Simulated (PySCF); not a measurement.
# C4H9NO2: NMR shifts, electronic excitations and K edges in gas and solvents, part 2 of 2

PySCF 2.14.0. Atoms count from 0.

## Step 8: Excited states and response: B3LYP/def2-SVPD

The job: settings as JSON, then the geometry in Å.

```
{"job": {"kind": "uv", "xc": "B3LYP", "basis": "def2-SVPD", "dynamic": true, "nstates": 6, "ntriplets": 0}, "charge": 0, "multiplicity": 1}
C     -0.806582    -0.900445    -1.160811
C     -0.006146    -0.247145    -0.039761
C      1.136026     0.599307    -0.589581
C      0.477749    -1.261101     0.978664
N     -0.967424     0.732003     0.651968
O     -1.205360     0.571913     1.824517
O     -1.427255     1.612032    -0.038291
H     -0.152626    -1.578544    -1.727833
H     -1.643794    -1.489067    -0.756627
H     -1.206620    -0.139264    -1.843646
H      0.753677     1.366521    -1.275619
H      1.687420     1.094271     0.223885
H      1.837951    -0.047930    -1.135001
H      1.151989    -1.971134     0.477469
H     -0.359446    -1.821376     1.415304
H      1.026234    -0.776541     1.797452
```

With the program's defaults for keys left out, this is: TDDFT B3LYP/def2-SVPD, vertical, gas phase, core orbitals frozen in the response.

Standard output:

```text
coarse grid: 13160 points
cycle   1  E = -362.3830611552  dE =  1.043e+00  |g| = 1.181e+00  |ddm| = 7.768e+00
cycle   2  E = -361.7802499549  dE =  6.028e-01  |g| = 2.237e+00  |ddm| = 4.171e+00
cycle   3  E = -362.6407696181  dE = -8.605e-01  |g| = 1.496e-01  |ddm| = 2.836e+00
cycle   4  E = -362.6441965089  dE = -3.427e-03  |g| = 1.020e-01  |ddm| = 4.375e-01
cycle   5  E = -362.6461007215  dE = -1.904e-03  |g| = 5.238e-02  |ddm| = 1.990e-01
cycle   6  E = -362.6466183608  dE = -5.176e-04  |g| = 1.057e-02  |ddm| = 5.390e-02
cycle   7  E = -362.6466401264  dE = -2.177e-05  |g| = 2.707e-03  |ddm| = 1.841e-02
cycle   8  E = -362.6466416838  dE = -1.557e-06  |g| = 4.773e-04  |ddm| = 5.525e-03
final grid: 126592 points
cycle   9  E = -362.7212538230  dE = -4.511e-05  |g| = 6.463e-03  |ddm| = 2.498e-01
cycle  10  E = -362.7212404067  dE =  1.342e-05  |g| = 1.038e-02  |ddm| = 3.089e-02
cycle  11  E = -362.7212631389  dE = -2.273e-05  |g| = 1.530e-03  |ddm| = 1.518e-02
cycle  12  E = -362.7212635773  dE = -4.384e-07  |g| = 2.649e-04  |ddm| = 2.137e-03
cycle  13  E = -362.7212635791  dE = -1.826e-09  |g| = 2.570e-04  |ddm| = 8.139e-04
cycle  14  E = -362.7212635913  dE = -1.215e-08  |g| = 6.990e-05  |ddm| = 3.007e-04
cycle  15  E = -362.7212635922  dE = -9.600e-10  |g| = 1.603e-05  |ddm| = 1.358e-04
converged SCF energy = -362.7212635922

Static polarisability (au): isotropic 66.497, principal 60.063 68.138 71.290

Singlet excitations
state   eV       nm        f      main configurations
  1   4.3128    287.5   0.00005   H->L 0.99
  2   4.5854    270.4   0.00010   H-1->L 0.99
  3   6.8798    180.2   0.01212   H-3->L 0.84, H-2->L 0.10
  4   6.8920    179.9   0.04132   H-4->L 0.45, H-2->L 0.37, H-3->L 0.15
  5   7.1485    173.4   0.09475   H-4->L 0.48, H-2->L 0.45
  6   7.5835    163.5   0.00203   H-5->L 0.99
```

It took 32 s on 1 thread of Intel Xeon Platinum 8559C, shared host; peak memory 0.97 GiB.

Frontier orbitals and where they lie:

| orbital | eV | atoms |
| --- | --- | --- |
| HOMO−3 | -10.04 | C3 23 %, C1 20 %, C2 14 % |
| HOMO−2 | -8.92 | O6 44 %, O5 40 %, N4 12 % |
| HOMO−1 | -8.49 | O6 38 %, O5 27 %, N4 14 % |
| HOMO | -8.33 | O5 48 %, O6 38 %, N4 4 % |
| LUMO | -2.06 | N4 38 %, O5 29 %, O6 27 % |
| LUMO+1 | 0.16 | C0 14 %, C2 14 %, C3 13 % |
| LUMO+2 | 1.17 | C0 13 %, H8 13 %, C2 12 % |

With each of the 6 states as a Gaussian band of 0.4 eV half-width at 1/e, the curve within the window shown has maxima at 175 nm (ε 5,500) L/(mol cm). Beyond the last state computed it falls off for lack of states. The curve at chosen wavelengths:

```csv
nm,ε (L/mol/cm)
157,182
164,1644
171,4691
178,5148
185,2741
192,822
199,152
206,19
213,2
220,0
227,0
234,0
241,1
249,2
256,3
263,4
270,5
277,5
284,5
291,4
298,3
305,2
312,1
319,1
326,0
333,0
```

Further results of this job:

| property | computed |
| --- | --- |
| dipole moment (D) | 3.85 |
| polarisability (Å³) | 9.85 |
| HOMO–LUMO gap (eV) | 6.28 |
| −ε(HOMO) (eV) | 8.33 |
| C6 with itself (au) | 2027 |

## Step 9: TDDFT and polarisability: B3LYP/def2-SVPD in acetone

The job, as its differences from that of step 8:

```diff
@@ -1,2 +1,2 @@
-{"job": {"kind": "uv", "xc": "B3LYP", "basis": "def2-SVPD", "dynamic": true, "nstates": 6, "ntriplets": 0}, "charge": 0, "multiplicity": 1}
+{"job": {"kind": "uv", "xc": "B3LYP", "basis": "def2-SVPD", "solvent": "acetone", "nstates": 6, "ntriplets": 0}, "charge": 0, "multiplicity": 1}
 C     -0.806582    -0.900445    -1.160811
```

Level: TDDFT B3LYP/def2-SVPD, vertical, IEF-PCM acetone (non-equilibrium linear response), core orbitals frozen in the response.

Standard output:

```text
coarse grid: 13160 points
cycle   1  E = -362.4015938627  dE =  1.025e+00  |g| = 1.163e+00  |ddm| = 7.785e+00
cycle   2  E = -361.8525819391  dE =  5.490e-01  |g| = 2.152e+00  |ddm| = 3.890e+00
cycle   3  E = -362.6511803288  dE = -7.986e-01  |g| = 1.319e-01  |ddm| = 2.644e+00
cycle   4  E = -362.6540856468  dE = -2.905e-03  |g| = 8.251e-02  |ddm| = 3.849e-01
cycle   5  E = -362.6556575360  dE = -1.572e-03  |g| = 2.054e-02  |ddm| = 1.734e-01
cycle   6  E = -362.6557206601  dE = -6.312e-05  |g| = 1.053e-02  |ddm| = 2.717e-02
cycle   7  E = -362.6557407166  dE = -2.006e-05  |g| = 2.574e-03  |ddm| = 1.243e-02
cycle   8  E = -362.6557420611  dE = -1.345e-06  |g| = 3.879e-04  |ddm| = 4.425e-03
final grid: 126592 points
cycle   9  E = -362.7303176847  dE = -4.494e-05  |g| = 6.396e-03  |ddm| = 2.518e-01
cycle  10  E = -362.7303059038  dE =  1.178e-05  |g| = 9.950e-03  |ddm| = 3.009e-02
cycle  11  E = -362.7303269446  dE = -2.104e-05  |g| = 1.441e-03  |ddm| = 1.449e-02
cycle  12  E = -362.7303273346  dE = -3.901e-07  |g| = 2.377e-04  |ddm| = 1.914e-03
cycle  13  E = -362.7303273366  dE = -1.932e-09  |g| = 2.224e-04  |ddm| = 6.680e-04
cycle  14  E = -362.7303273457  dE = -9.109e-09  |g| = 5.382e-05  |ddm| = 2.543e-04
cycle  15  E = -362.7303273462  dE = -5.552e-10  |g| = 1.238e-05  |ddm| = 1.064e-04
converged SCF energy = -362.7303273462

Static polarisability (au): isotropic 88.735, principal 78.613 90.361 97.231

Singlet excitations
state   eV       nm        f      main configurations
  1   4.3766    283.3   0.00010   H->L 0.97
  2   4.5936    269.9   0.00024   H-1->L 0.97
  3   6.3524    195.2   0.00332   H-3->L 0.99
  4   6.4120    193.4   0.03342   H-4->L 0.81, H-2->L 0.18
  5   6.9352    178.8   0.09540   H-2->L 0.53, H-5->L 0.24, H-4->L 0.15
  6   7.0126    176.8   0.04291   H-5->L 0.76, H-2->L 0.19
```

Wall time 28 s (1 thread of Intel Xeon Platinum 8559C, shared host); peak memory 1 GiB.

Key values: HOMO -8.55 eV, LUMO -2.23 eV; lowest singlet 4.38 eV.

## Step 10: Excited states and response: B3LYP/def2-SVPD in benzene

The job, as its differences from that of step 9:

```diff
@@ -1,2 +1,2 @@
-{"job": {"kind": "uv", "xc": "B3LYP", "basis": "def2-SVPD", "solvent": "acetone", "nstates": 6, "ntriplets": 0}, "charge": 0, "multiplicity": 1}
+{"job": {"kind": "uv", "xc": "B3LYP", "basis": "def2-SVPD", "solvent": "benzene", "nstates": 6, "ntriplets": 0}, "charge": 0, "multiplicity": 1}
 C     -0.806582    -0.900445    -1.160811
```

Method: TDDFT B3LYP/def2-SVPD, vertical, IEF-PCM benzene (non-equilibrium linear response), core orbitals frozen in the response.

Standard output:

```text
coarse grid: 13160 points
cycle   1  E = -362.3922100971  dE =  1.034e+00  |g| = 1.172e+00  |ddm| = 7.778e+00
cycle   2  E = -361.8166636795  dE =  5.755e-01  |g| = 2.195e+00  |ddm| = 4.028e+00
cycle   3  E = -362.6457888147  dE = -8.291e-01  |g| = 1.404e-01  |ddm| = 2.742e+00
cycle   4  E = -362.6489382389  dE = -3.149e-03  |g| = 9.170e-02  |ddm| = 4.097e-01
cycle   5  E = -362.6506749039  dE = -1.737e-03  |g| = 3.724e-02  |ddm| = 1.858e-01
cycle   6  E = -362.6509247238  dE = -2.498e-04  |g| = 1.060e-02  |ddm| = 4.000e-02
cycle   7  E = -362.6509459950  dE = -2.127e-05  |g| = 2.565e-03  |ddm| = 1.594e-02
cycle   8  E = -362.6509473662  dE = -1.371e-06  |g| = 4.348e-04  |ddm| = 4.953e-03
final grid: 126592 points
cycle   9  E = -362.7255420652  dE = -4.506e-05  |g| = 6.425e-03  |ddm| = 2.508e-01
cycle  10  E = -362.7255294828  dE =  1.258e-05  |g| = 1.016e-02  |ddm| = 3.046e-02
cycle  11  E = -362.7255513348  dE = -2.185e-05  |g| = 1.484e-03  |ddm| = 1.482e-02
cycle  12  E = -362.7255517480  dE = -4.132e-07  |g| = 2.457e-04  |ddm| = 2.021e-03
cycle  13  E = -362.7255517502  dE = -2.218e-09  |g| = 2.300e-04  |ddm| = 7.419e-04
cycle  14  E = -362.7255517599  dE = -9.690e-09  |g| = 6.241e-05  |ddm| = 2.706e-04
cycle  15  E = -362.7255517606  dE = -7.511e-10  |g| = 1.436e-05  |ddm| = 1.189e-04
converged SCF energy = -362.7255517606

Static polarisability (au): isotropic 75.750, principal 67.694 77.482 82.074

Singlet excitations
state   eV       nm        f      main configurations
  1   4.3397    285.7   0.00008   H->L 0.99
  2   4.5831    270.5   0.00021   H-1->L 0.99
  3   6.6218    187.2   0.00424   H-3->L 0.99
  4   6.6585    186.2   0.04599   H-4->L 0.70, H-2->L 0.28
  5   6.9738    177.8   0.14884   H-2->L 0.63, H-4->L 0.30
  6   7.2961    169.9   0.00468   H-5->L 0.99
```

Wall time 27 s (1 thread of Intel Xeon Platinum 8559C, shared host); peak memory 0.99 GiB.

This run: HOMO -8.42 eV, LUMO -2.13 eV; lowest singlet 4.34 eV.

## Step 11: Core excitations: BHandHLYP/aug-pcX-1+pcseg-1

The job, as its differences from that of step 10:

```diff
@@ -1,2 +1,2 @@
-{"job": {"kind": "uv", "xc": "B3LYP", "basis": "def2-SVPD", "solvent": "benzene", "nstates": 6, "ntriplets": 0}, "charge": 0, "multiplicity": 1}
+{"job": {"kind": "xas", "xc": "BHandHLYP", "basis": {"default": "aug-pcX-1", "H": "pcseg-1"}}, "charge": 0, "multiplicity": 1}
 C     -0.806582    -0.900445    -1.160811
```

Method: core-valence-separated TDA BHandHLYP/aug-pcX-1 H:pcseg-1, K edges, non-relativistic, gas phase.

Standard output:

```text
coarse grid: 13160 points
cycle   1  E = -362.4098621721  dE =  1.259e+00  |g| = 1.138e+00  |ddm| = 5.231e+00
cycle   2  E = -362.1945605841  dE =  2.153e-01  |g| = 1.698e+00  |ddm| = 2.188e+00
cycle   3  E = -362.6442658965  dE = -4.497e-01  |g| = 6.553e-02  |ddm| = 1.292e+00
cycle   4  E = -362.6450079026  dE = -7.420e-04  |g| = 4.101e-02  |ddm| = 1.447e-01
cycle   5  E = -362.6454002263  dE = -3.923e-04  |g| = 9.845e-03  |ddm| = 7.341e-02
cycle   6  E = -362.6454150137  dE = -1.479e-05  |g| = 6.191e-03  |ddm| = 1.450e-02
cycle   7  E = -362.6454217542  dE = -6.741e-06  |g| = 1.817e-03  |ddm| = 6.394e-03
final grid: 126592 points
cycle   8  E = -362.7002647338  dE = -9.035e-05  |g| = 4.946e-03  |ddm| = 7.260e-02
cycle   9  E = -362.7002608779  dE =  3.856e-06  |g| = 6.683e-03  |ddm| = 1.397e-02
cycle  10  E = -362.7002689618  dE = -8.084e-06  |g| = 1.303e-03  |ddm| = 7.054e-03
cycle  11  E = -362.7002692380  dE = -2.762e-07  |g| = 4.636e-04  |ddm| = 1.528e-03
cycle  12  E = -362.7002692790  dE = -4.093e-08  |g| = 1.409e-04  |ddm| = 6.143e-04
cycle  13  E = -362.7002692822  dE = -3.251e-09  |g| = 1.837e-05  |ddm| = 1.109e-04
cycle  14  E = -362.7002692823  dE = -1.085e-10  |g| = 1.219e-05  |ddm| = 4.331e-05
converged SCF energy = -362.7002692823

C K edge
   eV          f      from atoms
  284.985   0.00875   C0 C2
  284.990   0.00820   C2 C0
  285.147   0.00011   C3
  285.650   0.01302   C3
  285.753   0.01244   C2
  285.757   0.01244   C0
  285.941   0.00000   C1
  286.272   0.02529   C3
  286.347   0.02641   C2
  286.354   0.03060   C0
  286.492   0.03096   C3
  286.697   0.02395   C2
  286.702   0.03090   C0
  286.972   0.07438   C1
  287.080   0.00284   C3
  287.236   0.00260   C2
  287.244   0.00254   C0
  287.523   0.00441   C3
  287.534   0.00833   C3
  287.573   0.00677   C2

N K edge
   eV          f      from atoms
  400.107   0.07839   N4
  407.154   0.03274   N4
  407.835   0.00594   N4
  408.511   0.00035   N4
  408.646   0.00157   N4
  408.939   0.01097   N4
  409.341   0.00140   N4
  409.399   0.00000   N4

O K edge
   eV          f      from atoms
  528.938   0.04263   O5
  528.989   0.04332   O6
  534.773   0.00088   O6
  534.808   0.00154   O5
  535.522   0.00561   O6
  535.607   0.00124   O6
  535.616   0.00606   O5
  535.715   0.00172   O5
  535.782   0.00188   O6
  535.896   0.00131   O5
  536.297   0.01283   O6
  536.343   0.01647   O5
```

Wall time 32 s (1 thread of Intel Xeon Platinum 8559C, shared host); peak memory 1.1 GiB.

## Step 12: Comparing the runs: NMR shifts

Shifts (ppm), means over like atoms, with basis size and wall time:

| run | C1 | C0 | H7 | N4 | O5 | functions | time |
| --- | --- | --- | --- | --- | --- | --- | --- |
| PBE0/pcSseg-1 in acetone | 87.4 | 30.0 | 1.58 | 446.5 | 642.4 | 164 | 17 s |
| PBE0/pcSseg-1 in benzene | 84.8 | 29.6 | 1.53 | 439.4 | 647.8 | 164 | 16 s |
| PBE0/pcSseg-1 in chloroform | 86.2 | 29.8 | 1.56 | 443.2 | 645.1 | 164 | 15 s |
| WP04/pcSseg-1 in chloroform | 93.9 | 30.0 | 1.58 | 443.6 | 660.0 | 164 | 16 s |
| wB97X-D/pcSseg-1 in chloroform | 86.9 | 29.9 | 1.56 | 448.9 | 646.0 | 164 | 20 s |
| measured | 85.2 | 26.9 | 1.59 | – | – | – | – |

Measured: solution, not stated per compound (mostly CDCl3 or CCl4); Pretsch, Buehlmann, Badertscher, Structure Determination of Organic Compounds, 4th ed. (2009).

## Step 13: Side by side: electronic excitations

Excitations and ground-state properties, with basis size and wall time:

| run | lowest singlet (eV) | brightest (eV) | f | gap (eV) | α (Å³) | μ (D) | functions | time |
| --- | --- | --- | --- | --- | --- | --- | --- | --- |
| B3LYP/def2-SVPD | 4.31 | 7.15 | 0.095 | 6.28 | 9.85 | 3.85 | 218 | 32 s |
| B3LYP/def2-SVPD in acetone | 4.38 | 6.94 | 0.095 | 6.32 | 13.15 | 4.91 | 218 | 28 s |
| B3LYP/def2-SVPD in benzene | 4.34 | 6.97 | 0.149 | 6.30 | 11.22 | 4.33 | 218 | 27 s |

The continuum's effect on the ground state:

| solvent | ε | polarisation energy (Eh) | μ (D) |
| --- | --- | --- | --- |
| benzene | 2.27 | -0.0046 | 4.33 |
| acetone | 20.49 | -0.0107 | 4.91 |

## Step 14: Summary of results

What follows sums up all 2 parts.

| quantity | value |
| --- | --- |
| point group | Cs |
| rotational constants (main isotopes) | 3.41, 2.54, 2.14 GHz |
| ¹³C shifts against TMS (PBE0/pcSseg-1, acetone, means over atoms taken as alike) | 87.4, 30.0 ppm |
| ¹H shifts against TMS (PBE0/pcSseg-1, acetone, means over atoms taken as alike) | 1.58 ppm |
| ¹⁵N shifts against NH3 (PBE0/pcSseg-1, acetone) | 446.5 ppm |
| ¹⁷O shifts against H2O (PBE0/pcSseg-1, acetone, means over atoms taken as alike) | 642.4 ppm |
| measured, and computed on the same scale | C1 δ 85.2, 87.4; C0 δ 26.9, 30.0; H7 δ 1.59, 1.58 ppm |
| lowest singlet (B3LYP/def2-SVPD) | 4.31 eV (287 nm), f = 0.000 |
| brightest single state of those computed | state 5, 7.15 eV, f = 0.095 |
| C K edge | first line 284.99 eV, strongest 286.97 eV (f = 0.074) |
| N K edge | first line 400.11 eV, strongest 400.11 eV (f = 0.078) |
| O K edge | first line 528.94 eV, strongest 528.99 eV (f = 0.043) |
| range of the shift of N4 (PBE0/pcSseg-1 runs) | 439.4 to 446.5 ppm |
| range of the lowest singlet | 4.31 to 4.38 eV |

In words: Relaxing lowered the energy by 0.157 eV in 6 steps; the close pair that moved most is C3–H13, from 1.051 to 1.100 Å. The most deshielded carbon is C1 (fully substituted sp3 carbon bonded to N), at 87.4 ppm: pulled downfield by the heteroatom. 2 measured ¹³C shifts can be compared: mean absolute error 2.6 ppm, mean signed error +2.6 ppm. The one measured ¹H shift is missed by -0.01 ppm (computed less measured, unscaled). Vibration and temperature are missing from the calculation, and it holds one conformer, so part of the miss against the measured shifts is not the functional's. The lowest singlet, at 4.31 eV, is HOMO→LUMO 0.99 and is dark; of the 6 states computed, the strongest absorption comes from state 5 at 7.15 eV. At the C edge the strongest single line lifts a 1s electron of C1 into several orbitals, led by LUMO+18 (weight 0.55), 2.0 eV above the first line. At the N edge the strongest single line lifts a 1s electron of N4 into LUMO (weight 0.95), and it is the first line. At the O edge the strongest single line lifts a 1s electron of O6 into LUMO (weight 0.94), 0.1 eV above the first line. Absolute edge energies from this method are off by several eV; spacings are better. At one level, PBE0/pcSseg-1: In ppm, N4 moves most: its shift spreads over 7.1 ppm, from 439.4 (PBE0/pcSseg-1 in benzene) to 446.5 (PBE0/pcSseg-1 in acetone). The lowest singlet runs from 4.31 eV (B3LYP/def2-SVPD) to 4.38 eV (B3LYP/def2-SVPD in acetone), while the orbital gap spans 6.28 to 6.32 eV. The lowest state need not be the same one in every run.
